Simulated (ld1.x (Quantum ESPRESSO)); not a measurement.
**Probing ld1.x with odd inputs (Bi, TM)**

A potential is built and tested first. Its input is then changed in one place at a time, on purpose and often against sense, to learn how the program reacts.

Program: ld1.x (Quantum ESPRESSO) 7.5. Reference atom: PBEsol, fully relativistic, spherical and spin-unpolarised. All values are calculated.

12 further runs of the same task are left out: 10 that didn't finish, 2 set aside as unsound or not needed.

### 1 Starting point

The settings as typed:

```
element                 : bismuth (Bi, Z = 83)
type                    : norm-conserving Troullier–Martins (Kleinman–Bylander form)
frozen core             : [Xe] 4f14
valence charge          : 15
reference configuration : 5d10 6s2 6p3
partial waves           : 6s (bound): rc 1.55 bohr; 6p (bound): rc 1.75 bohr; 5d (bound): rc 1.15 bohr
local potential         : all-electron potential smoothed inside 1.55 bohr (lloc = -1)
core correction         : not asked for
```

### 2 The unchanged input

Bi.in reads:

```
 &input
   title='Bi', zed=83., rel=2, dft='PBESOL', iswitch=3,
   config='[Xe] 4f14 5d10 6s2 6p3', rel_dist='average',
   nld=5, rlderiv=1.90, eminld=-4.0, emaxld=5.0, deld=0.02
 /
 &inputp
   pseudotype=2, tm=.true., lloc=-1, rcloc=1.55,
   nlcc=.false.,
   file_pseudopw='Bi.UPF', file_wfcaegen='ae.wfc', file_wfcncgen='nc.wfc', file_beta='beta', file_chi='chi'
 /
3
6S  1  0   2.00   0.00  1.55  1.55  0.0
6P  2  1   3.00   0.00  1.75  1.75  0.0
5D  3  2  10.00   0.00  1.15  1.15  0.0
 &test
   configts(1)='5d10 6s2 6p3'
 /
```

Launch:

```bash
$ ld1.x < Bi.in > Bi.out
```

What the program wrote to Bi.out (without the banner and most projector matrices):

```text
     Program LD1 v.7.5
     --------------------------- All-electron run ----------------------------

     Bi
     dirac relativistic calculation

     atomic number is 83.00
     dft =PBESOL   lsd =0 sic =0 latt =0  beta=0.20 tr2=1.0E-14
     Exchange-correlation= PBESOL
                           (   1   4  10   8   0   0   0)
     mesh =1283 r(mesh) = 100.09897 a.u. xmin = -7.00 dx = 0.01250
     1 Ry =  13.60569312 eV, c = 137.03599908

     n l j   nl                  e(Ry)          e(Ha)          e(eV)
     Spin orbit split results
     1 0 0.5 1S 1( 2.00)     -6651.0140     -3325.5070    -90491.6558
     2 0 0.5 2S 1( 2.00)     -1193.9244      -596.9622    -16244.1693
     2 1 0.5 2P 1( 2.00)     -1147.0283      -573.5141    -15606.1147
     2 1 1.5 2P 1( 4.00)      -976.5882      -488.2941    -13287.1593
     3 0 0.5 3S 1( 2.00)      -288.1348      -144.0674     -3920.2731
     3 1 0.5 3P 1( 2.00)      -266.9705      -133.4852     -3632.3186
     3 1 1.5 3P 1( 4.00)      -228.8113      -114.4057     -3113.1365
     4 0 0.5 4S 1( 2.00)       -66.0955       -33.0478      -899.2752
     4 1 0.5 4P 1( 2.00)       -56.9009       -28.4505      -774.1765
     4 1 1.5 4P 1( 4.00)       -47.4898       -23.7449      -646.1312
     3 2 1.5 3D 1( 4.00)      -194.1743       -97.0871     -2641.8756
     3 2 2.5 3D 1( 6.00)      -186.0842       -93.0421     -2531.8039
     5 0 0.5 5S 1( 2.00)       -11.5555        -5.7778      -157.2212
     5 1 0.5 5P 1( 2.00)        -8.3662        -4.1831      -113.8274
     5 1 1.5 5P 1( 4.00)        -6.5479        -3.2740       -89.0892
     4 2 1.5 4D 1( 4.00)       -32.5494       -16.2747      -442.8565
     4 2 2.5 4D 1( 6.00)       -30.7932       -15.3966      -418.9632
     4 3 2.5 4F 1( 6.00)       -11.3977        -5.6988      -155.0735
     4 3 3.5 4F 1( 8.00)       -10.9941        -5.4971      -149.5826
     5 2 1.5 5D 1( 4.00)        -2.1111        -1.0555       -28.7224
     5 2 2.5 5D 1( 6.00)        -1.8903        -0.9452       -25.7190
     6 0 0.5 6S 1( 2.00)        -1.0622        -0.5311       -14.4522
     6 1 0.5 6P 1( 1.00)        -0.4432        -0.2216        -6.0300
     6 1 1.5 6P 1( 2.00)        -0.3003        -0.1502        -4.0864
     Averaged results
     1 0     1S 1( 2.00)     -6651.0140     -3325.5070    -90491.6558
     2 0     2S 1( 2.00)     -1193.9244      -596.9622    -16244.1693
     2 1     2P 1( 6.00)     -1033.4016      -516.7008    -14060.1444
     3 0     3S 1( 2.00)      -288.1348      -144.0674     -3920.2731
     3 1     3P 1( 6.00)      -241.5310      -120.7655     -3286.1972
     4 0     4S 1( 2.00)       -66.0955       -33.0478      -899.2752
     4 1     4P 1( 6.00)       -50.6268       -25.3134      -688.8130
     3 2     3D 1(10.00)      -189.3202       -94.6601     -2575.8325
     5 0     5S 1( 2.00)       -11.5555        -5.7778      -157.2212
     5 1     5P 1( 6.00)        -7.1540        -3.5770       -97.3353
     4 2     4D 1(10.00)       -31.4957       -15.7478      -428.5205
     4 3     4F 1(14.00)       -11.1671        -5.5835      -151.9358
     5 2     5D 1(10.00)        -1.9786        -0.9893       -26.9203
     6 0     6S 1( 2.00)        -1.0622        -0.5311       -14.4522
     6 1     6P 1( 3.00)        -0.3480        -0.1740        -4.7342

     final scf error:  3.7E-15 reached in  26 iterations

     Etot =  -43151.456244 Ry,  -21575.728122 Ha, -587105.471470 eV

     Ekin =   50477.039085 Ry,   25238.519542 Ha,  686775.103546 eV
     Encl = -109438.486313 Ry,  -54719.243156 Ha,-1488986.460614 eV
     Eh   =   16595.656305 Ry,    8297.828153 Ha,  225795.406863 eV
     Exc  =    -785.665322 Ry,    -392.832661 Ha,  -10689.521266 eV

     normalization and overlap integrals

     s(1S/1S) =  1.000000  <r> =   0.0158  <r2> =    0.0003  r(max) =   0.0096
     s(2S/2S) =  1.000000  <r> =   0.0658  <r2> =    0.0052  r(max) =   0.0561
     s(2P/2P) =  1.000000  <r> =   0.0539  <r2> =    0.0036  r(max) =   0.0415
     s(2P/2P) =  1.000000  <r> =   0.0629  <r2> =    0.0048  r(max) =   0.0489
     s(3S/3S) =  1.000000  <r> =   0.1710  <r2> =    0.0336  r(max) =   0.1582
     s(3P/3P) =  1.000000  <r> =   0.1616  <r2> =    0.0305  r(max) =   0.1486
     s(3P/3P) =  1.000000  <r> =   0.1780  <r2> =    0.0368  r(max) =   0.1643
     s(4S/4S) =  1.000000  <r> =   0.3770  <r2> =    0.1606  r(max) =   0.3565
     s(4P/4P) =  1.000000  <r> =   0.3778  <r2> =    0.1626  r(max) =   0.3521
     s(4P/4P) =  1.000000  <r> =   0.4126  <r2> =    0.1935  r(max) =   0.3843
     s(3D/3D) =  1.000000  <r> =   0.1545  <r2> =    0.0280  r(max) =   0.1279
     s(3D/3D) =  1.000000  <r> =   0.1595  <r2> =    0.0297  r(max) =   0.1312
     s(5S/5S) =  1.000000  <r> =   0.8314  <r2> =    0.7745  r(max) =   0.7739
     s(5P/5P) =  1.000000  <r> =   0.8851  <r2> =    0.8831  r(max) =   0.8034
     s(5P/5P) =  1.000000  <r> =   0.9751  <r2> =    1.0723  r(max) =   0.8879
     s(4D/4D) =  1.000000  <r> =   0.4162  <r2> =    0.2001  r(max) =   0.3748
     s(4D/4D) =  1.000000  <r> =   0.4273  <r2> =    0.2107  r(max) =   0.3843
     s(4F/4F) =  1.000000  <r> =   0.4381  <r2> =    0.2292  r(max) =   0.3391
     s(4F/4F) =  1.000000  <r> =   0.4443  <r2> =    0.2356  r(max) =   0.3434
     s(5D/5D) =  1.000000  <r> =   1.2113  <r2> =    1.6988  r(max) =   1.0188
     s(5D/5D) =  1.000000  <r> =   1.2555  <r2> =    1.8285  r(max) =   1.0446
     s(6S/6S) =  1.000000  <r> =   2.1746  <r2> =    5.3578  r(max) =   1.8798
     s(6P/6P) =  1.000000  <r> =   2.7414  <r2> =    8.6861  r(max) =   2.2393
     s(6P/6P) =  1.000000  <r> =   3.1848  <r2> =   11.7838  r(max) =   2.5694

     ------------------------ End of All-electron run ------------------------

     --------------------- Generating NC pseudopotential ---------------------

      Generating local potential from pseudized AE potential:
      Matching radius rcloc =   1.5500

      Local pseudo, rcloc= 1.539 Estimated cut-off energy=    10.66 Ry

     Fully relativistic calculation: |psi|^2

     Wfc 6S LC norm =  0.99988397 SC norm =  0.00011022 missing  0.00000580

     Wfc 6P LC norm =  0.99992971 SC norm =  0.00006973 missing  0.00000056

     Wfc 6P LC norm =  0.99994919 SC norm =  0.00004345 missing  0.00000736

     Wfc 5D LC norm =  0.99963661 SC norm =  0.00036321 missing  0.00000018

     Wfc 5D LC norm =  0.99966004 SC norm =  0.00033602 missing  0.00000395

      Wfc   6S  rcut= 1.539  Using Troullier-Martins method

      Wfc   6P  rcut= 1.744  Using Troullier-Martins method

      Wfc   6P  rcut= 1.744  Using Troullier-Martins method

      Wfc   5D  rcut= 1.140  Using Troullier-Martins method

      Wfc   5D  rcut= 1.140  Using Troullier-Martins method

     ------------------- End of pseudopotential generation -------------------

     [... the all-electron block is printed once more ...]


     Computing logarithmic derivative in   1.89161
     Message from routine run_pseudo:
     Warning: convergence not achieved
     Computing logarithmic derivative in   1.89161
     Computing the partial wave expansion
     R is outside the sphere for l=    0 j= 0.50
     R is outside the sphere for l=    1 j= 0.50
     R is outside the sphere for l=    1 j= 1.50
     R is outside the sphere for l=    2 j= 1.50
     R is outside the sphere for l=    2 j= 2.50

     ---------------------- Testing the pseudopotential ----------------------

     Bi
     dirac relativistic calculation

     atomic number is 83.00   valence charge is 15.00
     dft =PBESOL   lsd =0 sic =0 latt =0  beta=0.20 tr2=1.0E-14
     mesh =1283 r(mesh) = 100.09897 xmin = -7.00 dx = 0.01250

     n l  j  nl             e AE (Ry)       e PS (Ry)    De AE-PS (Ry)
     3 2 1.5 5D   1( 4.00)       -2.11106       -2.11092       -0.00014
     3 2 2.5 5D   1( 6.00)       -1.89031       -1.89040        0.00009
     1 0 0.5 6S   1( 2.00)       -1.06222       -1.06222       -0.00001
     2 1 0.5 6P   1( 1.00)       -0.44319       -0.44317       -0.00002
     2 1 1.5 6P   1( 2.00)       -0.30034       -0.30034       -0.00000

     eps = 1.0E-11  iter =201

     Etot =  -43151.456244 Ry,  -21575.728122 Ha, -587105.471470 eV
     Etotps =  -141.211961 Ry,     -70.605980 Ha,   -1921.286602 eV

     Ekin =      79.695434 Ry,      39.847717 Ha,    1084.311618 eV
     Encl =    -327.294747 Ry,    -163.647374 Ha,   -4453.071892 eV
     Ehrt =     123.114712 Ry,      61.557356 Ha,    1675.060994 eV
     Ecxc =     -15.802523 Ry,      -7.901262 Ha,    -215.004279 eV
     Epseu=      -0.924837 Ry,      -0.462418 Ha,     -12.583044 eV

     ---------------------- End of pseudopotential test ----------------------
```

Wall time 6.3 s (1 thread, shared host). This counts the later configuration tests of the new file too.

(Continued in part 2 of 2.)
